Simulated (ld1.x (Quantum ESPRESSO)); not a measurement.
**Nickel: generating and testing an RRKJ potential**

Task: generate the file, and judge it by its errors in other configurations, its logarithmic derivatives, its ghosts and its cutoff.

The numbers are computed with ld1.x (Quantum ESPRESSO) 7.5 (PBE, scalar-relativistic, spin-unpolarised reference atom).

## (1) The design

Typed settings, in words:

```json
{"element": "nickel (Ni, Z = 28)", "type": "norm-conserving RRKJ (Kleinman–Bylander form)", "frozen core": "[Ar]", "valence charge": "10", "reference configuration": "3d8 4s1 4p0 (charge +1)", "partial waves": "4p (bound, empty): rc 2.05 bohr; 3d (bound): rc 0.90 bohr; 4f channel at -0.05 Ry: rc 2.15 bohr; 4s (bound): rc 2.15 bohr", "local potential": "the s channel", "core correction": "not asked for"}
```

The outer shells as boxes (Hund's rule for the drawing; the calculation is spin-unpolarised):

```
[Ar] core
3d [↑↓][↑↓][↑↓][↑ ][↑ ]
4s [↑ ]
4p [  ][  ][  ]
```

An earlier all-electron run gives the scale for the radii.

All-electron outer shells of the reference configuration (PBE, scalar-relativistic, ld1.x):

```
shell  level (eV)  outermost node (bohr)  outermost maximum (bohr)
   3s     -120.17                   0.30                      0.64
   3p      -80.51                   0.27                      0.65
   3d      -17.92                      –                      0.63
   4s      -13.18                   0.92                      2.13
   4p       -7.58                   0.99                      2.70
```

## (2) Generating the potential

File Ni.in:

```
 &input
   title='Ni', zed=28., rel=1, dft='PBE', iswitch=3,
   config='[Ar] 3d8 4s1 4p0 4f-2',
   nld=4, rlderiv=2.35, eminld=-3.0, emaxld=5.0, deld=0.02
 /
 &inputp
   pseudotype=2, tm=.false., rho0=0.005, lloc=0,
   nlcc=.false.,
   file_pseudopw='Ni.UPF', file_wfcaegen='ae.wfc', file_wfcncgen='nc.wfc', file_beta='beta', file_chi='chi'
 /
4
4P  2  1   0.00   0.00  2.05  2.05  0.0
3D  3  2   8.00   0.00  0.90  0.90  0.0
4F  4  3  -2.00  -0.05  2.15  2.15  0.0
4S  1  0   1.00   0.00  2.15  2.15  0.0
 &test
   configts(1)='3d8 4s1 4p0'
 /
```

Run with:

```
$ ld1.x < Ni.in > Ni.out
```

What the program wrote to Ni.out (without the banner and most projector matrices):

```text
     Program LD1 v.7.5
     --------------------------- All-electron run ----------------------------

     Ni
     scalar relativistic calculation

     atomic number is 28.00
     dft =PBE   lsd =0 sic =0 latt =0  beta=0.20 tr2=1.0E-14
     Exchange-correlation= PBE
                           (   1   4   3   4   0   0   0)
     mesh =1195 r(mesh) =  98.77016 a.u. xmin = -7.00 dx = 0.01250
     1 Ry =  13.60569312 eV, c = 137.03599908

     n l     nl                  e(Ry)          e(Ha)          e(eV)
     1 0     1S 1( 2.00)      -604.2594      -302.1297     -8221.3681
     2 0     2S 1( 2.00)       -72.8221       -36.4111      -990.7952
     2 1     2P 1( 6.00)       -62.7431       -31.3715      -853.6627
     3 0     3S 1( 2.00)        -8.8322        -4.4161      -120.1677
     3 1     3P 1( 6.00)        -5.9174        -2.9587       -80.5105
     3 2     3D 1( 8.00)        -1.3174        -0.6587       -17.9241
     4 0     4S 1( 1.00)        -0.9690        -0.4845       -13.1838
     4 1     4P 1( 0.00)        -0.5573        -0.2787        -7.5825

     final scf error:  6.5E-15 reached in  30 iterations

     Etot =   -3040.392221 Ry,   -1520.196111 Ha,  -41366.643535 eV

     Ekin =    3082.650373 Ry,    1541.325186 Ha,   41941.594975 eV
     Encl =   -7279.716439 Ry,   -3639.858220 Ha,  -99045.587898 eV
     Eh   =    1282.736655 Ry,     641.368328 Ha,   17452.521292 eV
     Exc  =    -126.062810 Ry,     -63.031405 Ha,   -1715.171904 eV

     normalization and overlap integrals

     s(1S/1S) =  1.000000  <r> =   0.0541  <r2> =    0.0039  r(max) =   0.0353
     s(2S/2S) =  1.000000  <r> =   0.2449  <r2> =    0.0708  r(max) =   0.2055
     s(2P/2P) =  1.000000  <r> =   0.2153  <r2> =    0.0569  r(max) =   0.1641
     s(3S/3S) =  1.000000  <r> =   0.7404  <r2> =    0.6333  r(max) =   0.6410
     s(3P/3P) =  1.000000  <r> =   0.7789  <r2> =    0.7166  r(max) =   0.6491
     s(3D/3D) =  1.000000  <r> =   0.9910  <r2> =    1.3076  r(max) =   0.6331
     s(4S/4S) =  1.000000  <r> =   2.5428  <r2> =    7.4295  r(max) =   2.1282
     s(4P/4P) =  1.000000  <r> =   3.2859  <r2> =   12.5165  r(max) =   2.6988

     ------------------------ End of All-electron run ------------------------

     --------------------- Generating NC pseudopotential ---------------------

      Generating local pot.: lloc=0, matching radius rcloc =   2.1500

      Wfc   4P  rcut= 2.050  Estimated cut-off energy=       40.48 Ry
      This function has    0 nodes for 0 < r <    2.050

      Wfc   3D  rcut= 0.898  Estimated cut-off energy=      287.43 Ry
      This function has    0 nodes for 0 < r <    0.898

      Wfc   4F  rcut= 2.155  Estimated cut-off energy=       60.18 Ry
      This function has    0 nodes for 0 < r <    2.155

     ------------------- End of pseudopotential generation -------------------

     [... the all-electron block is printed once more ...]


     Computing logarithmic derivative in   2.33746
     Computing logarithmic derivative in   2.33746
     Computing the partial wave expansion
       no projector for channel:   0
     R is outside the sphere for l=    1 j= 0.00
     R is outside the sphere for l=    2 j= 0.00
     R is outside the sphere for l=    3 j= 0.00

     ---------------------- Testing the pseudopotential ----------------------

     Ni
     scalar relativistic calculation

     atomic number is 28.00   valence charge is 10.00
     dft =PBE   lsd =0 sic =0 latt =0  beta=0.20 tr2=1.0E-14
     mesh =1195 r(mesh) =  98.77016 xmin = -7.00 dx = 0.01250

     n l     nl             e AE (Ry)        e PS (Ry)    De AE-PS (Ry)
     3 2     3D   1( 8.00)       -1.31740       -1.31740        0.00000
     1 0     4S   1( 1.00)       -0.96899       -0.96899        0.00000
     2 1     4P   1( 0.00)       -0.55731       -0.55731       -0.00000

     eps = 8.9E-15  iter = 29

     Etot =   -3040.392221 Ry,   -1520.196111 Ha,  -41366.643535 eV
     Etotps =   -75.385570 Ry,     -37.692785 Ha,   -1025.672931 eV

     Ekin =     129.793151 Ry,      64.896575 Ha,    1765.925777 eV
     Encl =    -112.370308 Ry,     -56.185154 Ha,   -1528.875933 eV
     Ehrt =      67.508908 Ry,      33.754454 Ha,     918.505489 eV
     Ecxc =     -12.309858 Ry,      -6.154929 Ha,    -167.484154 eV
     Epseu=    -148.007462 Ry,     -74.003731 Ha,   -2013.744110 eV

     ---------------------- End of pseudopotential test ----------------------
```

Wall time 1.6 s (1 thread of Neoverse-V1, shared host). This counts the later configuration tests of the new file too.

All-electron and pseudo partial waves u(r) = r·R(r), from the program's wave files:

```tsv
r (bohr)	4p AE	4p PS
0.108	0.1322	0.0016
0.215	0.0690	0.0064
0.322	-0.0785	0.0146
0.430	-0.1881	0.0267
0.538	-0.2304	0.0429
0.645	-0.2171	0.0634
0.752	-0.1680	0.0884
0.860	-0.0983	0.1181
0.968	-0.0200	0.1519
1.075	0.0591	0.1889
1.182	0.1355	0.2285
1.290	0.2076	0.2703
1.398	0.2733	0.3128
1.505	0.3317	0.3545
1.612	0.3832	0.3949
1.720	0.4284	0.4333
1.828	0.4671	0.4686
1.935	0.4994	0.4996
2.042	0.5261	0.5261
2.150	0.5477	0.5477
2.258	0.5644	0.5644
2.365	0.5766	0.5766
2.472	0.5848	0.5848
2.580	0.5894	0.5894
2.688	0.5907	0.5907
2.795	0.5892	0.5892
```

## (3) Transferability test

File Ni.test.in:

```
 &input
   title='Ni', zed=28., rel=1, dft='PBE', iswitch=2,
   config='[Ar] 3d8 4s1 4p0 4f-2'
 /
 &test
   file_pseudo='Ni.UPF', nconf=8,
   configts(1)='3d8 4s1 4p0',
   configts(2)='3d8 4s2 4p0',
   configts(3)='3d8 4s0 4p0',
   configts(4)='3d7 4s0 4p0',
   configts(5)='3d9 4s0 4p0',
   configts(6)='3d8 4s0 4p2',
   configts(7)='3d8 4s0 4p1',
   configts(8)='3d9 4s1 4p0'
 /
```

Run with:

```
$ ld1.x < Ni.test.in > Ni.test.out
```

Ni.test.out, the pseudopotential blocks:

```text
     ---------------------- Testing the pseudopotential ----------------------

     Ni
     scalar relativistic calculation

     atomic number is 28.00   valence charge is 10.00
     dft =PBE   lsd =0 sic =0 latt =0  beta=0.20 tr2=1.0E-14
     mesh =1195 r(mesh) =  98.77016 xmin = -7.00 dx = 0.01250

     n l     nl             e AE (Ry)        e PS (Ry)    De AE-PS (Ry)
     3 2     3D   1( 8.00)       -1.31740       -1.31740        0.00000
     1 0     4S   1( 1.00)       -0.96899       -0.96899        0.00000
     2 1     4P   1( 0.00)       -0.55731       -0.55731       -0.00000

     eps = 4.3E-15  iter = 42

     Etot =   -3040.392221 Ry,   -1520.196111 Ha,  -41366.643535 eV
     Etotps =   -75.385570 Ry,     -37.692785 Ha,   -1025.672933 eV

     Ekin =     129.793151 Ry,      64.896575 Ha,    1765.925777 eV
     Encl =    -112.370309 Ry,     -56.185154 Ha,   -1528.875934 eV
     Ehrt =      67.508908 Ry,      33.754454 Ha,     918.505490 eV
     Ecxc =     -12.309858 Ry,      -6.154929 Ha,    -167.484154 eV
     Epseu=    -148.007462 Ry,     -74.003731 Ha,   -2013.744112 eV

     ---------------------- End of pseudopotential test ----------------------

     ---------------------- Testing the pseudopotential ----------------------

     Ni
     scalar relativistic calculation

     atomic number is 28.00   valence charge is 10.00
     dft =PBE   lsd =0 sic =0 latt =0  beta=0.20 tr2=1.0E-14
     mesh =1195 r(mesh) =  98.77016 xmin = -7.00 dx = 0.01250

     n l     nl             e AE (Ry)        e PS (Ry)    De AE-PS (Ry)
     3 2     3D   1( 8.00)       -0.65222       -0.65797        0.00575  !
     1 0     4S   1( 2.00)       -0.41473       -0.41542        0.00069
     2 1     4P   1( 0.00)       -0.09004       -0.09019        0.00015

     eps = 4.5E-15  iter = 31

     Etot =   -3041.077413 Ry,   -1520.538706 Ha,  -41375.966038 eV
     Etotps =   -76.071413 Ry,     -38.035706 Ha,   -1035.004300 eV
     dEtot_ae =      -0.685191 Ry
     dEtot_ps =      -0.685843 Ry,   Delta E=       0.000651 Ry

     Ekin =     128.828109 Ry,      64.414054 Ha,    1752.795714 eV
     Encl =    -119.328402 Ry,     -59.664201 Ha,   -1623.545613 eV
     Ehrt =      73.729187 Ry,      36.864593 Ha,    1003.136686 eV
     Ecxc =     -12.692265 Ry,      -6.346133 Ha,    -172.687065 eV
     Epseu=    -146.608042 Ry,     -73.304021 Ha,   -1994.704022 eV

     ---------------------- End of pseudopotential test ----------------------

     ---------------------- Testing the pseudopotential ----------------------

     Ni
     scalar relativistic calculation

     atomic number is 28.00   valence charge is 10.00
     dft =PBE   lsd =0 sic =0 latt =0  beta=0.20 tr2=1.0E-14
     mesh =1195 r(mesh) =  98.77016 xmin = -7.00 dx = 0.01250

     n l     nl             e AE (Ry)        e PS (Ry)    De AE-PS (Ry)
     3 2     3D   1( 8.00)       -2.08483       -2.07460       -0.01023  !
     1 0     4S   1( 0.00)       -1.59120       -1.58504       -0.00616  !
     2 1     4P   1( 0.00)       -1.10409       -1.09952       -0.00457

     eps = 2.7E-15  iter = 12

     Etot =   -3039.116953 Ry,   -1519.558476 Ha,  -41349.292622 eV
     Etotps =   -74.112652 Ry,     -37.056326 Ha,   -1008.353998 eV
     dEtot_ae =       1.275269 Ry
     dEtot_ps =       1.272918 Ry,   Delta E=       0.002350 Ry

     Ekin =     131.099528 Ry,      65.549764 Ha,    1783.699947 eV
     Encl =    -104.334024 Ry,     -52.167012 Ha,   -1419.536713 eV
     Ehrt =      61.029575 Ry,      30.514787 Ha,     830.349667 eV
     Ecxc =     -11.919439 Ry,      -5.959719 Ha,    -162.172225 eV
     Epseu=    -149.988292 Ry,     -74.994146 Ha,   -2040.694674 eV

     ---------------------- End of pseudopotential test ----------------------

     ---------------------- Testing the pseudopotential ----------------------

     Ni
     scalar relativistic calculation

     atomic number is 28.00   valence charge is 10.00
     dft =PBE   lsd =0 sic =0 latt =0  beta=0.20 tr2=1.0E-14
     mesh =1195 r(mesh) =  98.77016 xmin = -7.00 dx = 0.01250

     n l     nl             e AE (Ry)        e PS (Ry)    De AE-PS (Ry)
     3 2     3D   1( 7.00)       -3.45909       -3.52649        0.06740  !
     1 0     4S   1( 0.00)       -2.46040       -2.44663       -0.01377  !
     2 1     4P   1( 0.00)       -1.87049       -1.85066       -0.01983  !

     eps = 8.5E-15  iter = 11

     Etot =   -3036.363194 Ry,   -1518.181597 Ha,  -41311.825830 eV
     Etotps =   -71.334050 Ry,     -35.667025 Ha,    -970.549194 eV
     dEtot_ae =       4.029027 Ry
     dEtot_ps =       4.051520 Ry,   Delta E=      -0.022493 Ry

     Ekin =     123.260297 Ry,      61.630148 Ha,    1677.041772 eV
     Encl =     -92.679475 Ry,     -46.339737 Ha,   -1260.968491 eV
     Ehrt =      49.776898 Ry,      24.888449 Ha,     677.249193 eV
     Ecxc =     -10.653543 Ry,      -5.326771 Ha,    -144.948831 eV
     Epseu=    -141.038227 Ry,     -70.519114 Ha,   -1918.922837 eV

     ---------------------- End of pseudopotential test ----------------------

     ---------------------- Testing the pseudopotential ----------------------

     Ni
     scalar relativistic calculation

     atomic number is 28.00   valence charge is 10.00
     dft =PBE   lsd =0 sic =0 latt =0  beta=0.20 tr2=1.0E-14
     mesh =1195 r(mesh) =  98.77016 xmin = -7.00 dx = 0.01250

     n l     nl             e AE (Ry)        e PS (Ry)    De AE-PS (Ry)
     3 2     3D   1( 9.00)       -0.95276       -0.92030       -0.03246  !
     1 0     4S   1( 0.00)       -0.84752       -0.85674        0.00922  !
     2 1     4P   1( 0.00)       -0.47532       -0.48312        0.00780  !

     eps = 3.3E-15  iter = 14

     Etot =   -3040.613026 Ry,   -1520.306513 Ha,  -41369.647736 eV
     Etotps =   -75.582517 Ry,     -37.791259 Ha,   -1028.352536 eV
     dEtot_ae =      -0.220805 Ry
     dEtot_ps =      -0.196947 Ry,   Delta E=      -0.023857 Ry

     Ekin =     135.464792 Ry,      67.732396 Ha,    1843.092392 eV
     Encl =    -114.597033 Ry,     -57.298516 Ha,   -1559.172062 eV
     Ehrt =      71.102261 Ry,      35.551131 Ha,     967.395549 eV
     Ecxc =     -12.862697 Ry,      -6.431349 Ha,    -175.005910 eV
     Epseu=    -154.689841 Ry,     -77.344920 Ha,   -2104.662506 eV

     ---------------------- End of pseudopotential test ----------------------

     ---------------------- Testing the pseudopotential ----------------------

     Ni
     scalar relativistic calculation

     atomic number is 28.00   valence charge is 10.00
     dft =PBE   lsd =0 sic =0 latt =0  beta=0.20 tr2=1.0E-14
     mesh =1195 r(mesh) =  98.77016 xmin = -7.00 dx = 0.01250

     n l     nl             e AE (Ry)        e PS (Ry)    De AE-PS (Ry)
     3 2     3D   1( 8.00)       -0.91464       -0.91770        0.00307
     1 0     4S   1( 0.00)       -0.57727       -0.57701       -0.00025
     2 1     4P   1( 2.00)       -0.20709       -0.20720        0.00010

     eps = 8.2E-15  iter = 32

     Etot =   -3040.379002 Ry,   -1520.189501 Ha,  -41366.463673 eV
     Etotps =   -75.372610 Ry,     -37.686305 Ha,   -1025.496599 eV
     dEtot_ae =       0.013220 Ry
     dEtot_ps =       0.012960 Ry,   Delta E=       0.000259 Ry

     Ekin =     130.558247 Ry,      65.279124 Ha,    1776.335447 eV
     Encl =    -116.381673 Ry,     -58.190837 Ha,   -1583.453332 eV
     Ehrt =      71.303230 Ry,      35.651615 Ha,     970.129870 eV
     Ecxc =     -12.498052 Ry,      -6.249026 Ha,    -170.044656 eV
     Epseu=    -148.354362 Ry,     -74.177181 Ha,   -2018.463928 eV

     ---------------------- End of pseudopotential test ----------------------

     ---------------------- Testing the pseudopotential ----------------------

     Ni
     scalar relativistic calculation

     atomic number is 28.00   valence charge is 10.00
     dft =PBE   lsd =0 sic =0 latt =0  beta=0.20 tr2=1.0E-14
     mesh =1195 r(mesh) =  98.77016 xmin = -7.00 dx = 0.01250

     n l     nl             e AE (Ry)        e PS (Ry)    De AE-PS (Ry)
     3 2     3D   1( 8.00)       -1.43468       -1.43418       -0.00050
     1 0     4S   1( 0.00)       -1.04178       -1.04063       -0.00115
     2 1     4P   1( 1.00)       -0.61777       -0.61728       -0.00048

     eps = 4.8E-15  iter = 17

     Etot =   -3039.974426 Ry,   -1519.987213 Ha,  -41360.959135 eV
     Etotps =   -74.968057 Ry,     -37.484028 Ha,   -1019.992372 eV
     dEtot_ae =       0.417796 Ry
     dEtot_ps =       0.417513 Ry,   Delta E=       0.000282 Ry

     Ekin =     130.696950 Ry,      65.348475 Ha,    1778.222599 eV
     Encl =    -111.066197 Ry,     -55.533098 Ha,   -1511.132590 eV
     Ehrt =      66.475819 Ry,      33.237910 Ha,     904.449594 eV
     Ecxc =     -12.215750 Ry,      -6.107875 Ha,    -166.203748 eV
     Epseu=    -148.858879 Ry,     -74.429440 Ha,   -2025.328228 eV

     ---------------------- End of pseudopotential test ----------------------

     ---------------------- Testing the pseudopotential ----------------------

     Ni
     scalar relativistic calculation

     atomic number is 28.00   valence charge is 10.00
     dft =PBE   lsd =0 sic =0 latt =0  beta=0.20 tr2=1.0E-14
     mesh =1195 r(mesh) =  98.77016 xmin = -7.00 dx = 0.01250

     n l     nl             e AE (Ry)        e PS (Ry)    De AE-PS (Ry)
     3 2     3D   1( 9.00)       -0.34135       -0.32105       -0.02030  !
     1 0     4S   1( 1.00)       -0.33017       -0.33854        0.00837  !
     2 1     4P   1( 0.00)       -0.05529       -0.05868        0.00339

     eps = 2.3E-15  iter = 24

     Etot =   -3041.194656 Ry,   -1520.597328 Ha,  -41377.561212 eV
     Etotps =   -76.173521 Ry,     -38.086760 Ha,   -1036.393544 eV
     dEtot_ae =      -0.802434 Ry
     dEtot_ps =      -0.787950 Ry,   Delta E=      -0.014484 Ry

     Ekin =     133.829664 Ry,      66.914832 Ha,    1820.845338 eV
     Encl =    -121.225383 Ry,     -60.612692 Ha,   -1649.355362 eV
     Ehrt =      76.834711 Ry,      38.417356 Ha,    1045.389505 eV
     Ecxc =     -13.143976 Ry,      -6.571988 Ha,    -178.832909 eV
     Epseu=    -152.468536 Ry,     -76.234268 Ha,   -2074.440116 eV

     ---------------------- End of pseudopotential test ----------------------
```

Energies count from the reference configuration 3d8 4s1 4p0; the error is all-electron less pseudo.

```tsv
valence configuration	charge	ΔE all-electron (eV)	error AE − PS (meV)
3d8 4s2 4p0	0	-9.322	+8.9
3d8 4s0 4p0	+2	17.351	+32
3d7 4s0 4p0	+3	54.818	-306
3d9 4s0 4p0	+1	-3.004	-325
3d8 4s0 4p2	0	0.180	+3.5
3d8 4s0 4p1	+1	5.684	+3.8
3d9 4s1 4p0	0	-10.918	-197
```

## (4) Scattering by logarithmic derivatives

Taken from the files of the generation run. The phase is arctan(r·u′/u) with u = r·R, unwrapped, with energies in Ry. A pole is an energy at which the radial function vanishes at the test radius. The pseudo phase is shifted by a multiple of π to meet the all-electron one at the reference energy. Levels narrower than the energy grid can be missing from the poles. The last column is the largest difference on the grid between −1 and +1 Ry.

| channel | radius (bohr) | reference (Ry) | poles AE | poles PS | window around the reference with phases within 0.05 rad (Ry) | largest difference near zero (rad) |
| --- | --- | --- | --- | --- | --- | --- |
| s | 2.34 | -0.97 | 1.38 | 1.25 | below 2.7 | 0.010 |
| p | 2.34 | -0.56 | 2.56 | 2.52 | the whole range | 0.004 |
| d | 2.34 | -1.32 | -1.17, 4.58 | -1.17 | below 0.0 | 0.216 |
| f | 2.34 | -0.05 | none | none | the whole range | 0.000 |

Phases (rad) along the scan:

```tsv
E (Ry)	d AE	d PS	f AE	f PS
-3.00	1.302	1.305	1.360	1.360
-2.52	1.265	1.270	1.347	1.347
-2.04	1.196	1.204	1.331	1.331
-1.56	0.851	0.869	1.313	1.313
-1.08	-1.667	-1.659	1.289	1.289
-0.60	-1.852	-1.831	1.259	1.259
-0.12	-1.964	-1.923	1.218	1.218
0.36	-2.114	-2.026	1.160	1.160
0.84	-2.401	-2.185	1.068	1.069
1.32	-3.045	-2.478	0.908	0.909
1.80	-3.863	-3.048	0.579	0.585
2.28	-4.273	-3.741	-0.100	-0.080
2.76	-4.460	-4.150	-0.810	-0.787
3.24	-4.563	-4.355	-1.164	-1.146
3.72	-4.630	-4.471	-1.337	-1.321
4.20	-4.680	-4.544	-1.438	-1.422
4.68	-4.720	-4.595	-1.506	-1.488
```

## (5) Plane-wave convergence, by spherical Bessel functions

This step uses the generator's waves and projectors in a separate script. Basis: spherical Bessel functions vanishing at 20 bohr, q² up to the cutoff; potential fixed at the reference.

All-electron valence levels (Ry): 4p -0.5573, 3d -1.3174, 4s -0.9690. The lowest levels of each channel (Ry) by cutoff; the last column sums, over occupied levels, occupation times the distance from the level at 400 Ry. A positive value at high cutoff is not a bound level.

```tsv
cutoff (Ry)	p #1	d #1	f #1	s #1	Σ f·Δε (mRy)
8	-0.5541	-0.1991	-0.0516	-0.9614	8955.1
15	-0.5573	-0.1991	-0.0516	-0.9655	8950.2
25	-0.5573	-0.1997	-0.0516	-0.9684	8942.9
40	-0.5573	-0.2039	-0.0516	-0.9689	8908.6
55	-0.5573	-0.2146	-0.0516	-0.9690	8823.3
90	-0.5573	-0.5745	-0.0516	-0.9690	5943.6
120	-0.5573	-1.0825	-0.0516	-0.9690	1879.8
180	-0.5573	-1.3122	-0.0516	-0.9690	42.2
200	-0.5573	-1.3167	-0.0516	-0.9690	5.9
260	-0.5573	-1.3173	-0.0516	-0.9690	1.1
300	-0.5573	-1.3175	-0.0516	-0.9690	0.2
400	-0.5573	-1.3175	-0.0516	-0.9690	0.0
```

The sum stays within 10 mRy from 200 Ry and within 1 mRy from 300 Ry. The sum leaves out empty levels, which can need more. Ghost test: no level below the all-electron spectrum of its channel (p, d, f, s tested).

## (6) Summary of results

```
                                                quantity                      value
               cutoffs for 10 and 1 mRy, occupied levels          200 Ry and 300 Ry
                                            bound ghosts                 none found
                            largest test error (AE − PS)  -325 meV, for 3d9 4s0 4p0
largest phase difference near zero energy, channels read                  0.216 rad
```

In words: The worst unpolarised test, 3d9 4s0 4p0, is off by 325 meV on 3.0 eV; by total energies transferability rates as poor. It counts as very hard, with 200 Ry needed at the looser tolerance. The slowest occupied level is 3d: taken alone it needs 200 Ry to come within 1 mRy, against 25 Ry for 4s. It is free of bound ghosts as far as tested. Near zero energy the largest phase difference among the channels read is 0.22 rad, in the d channel.
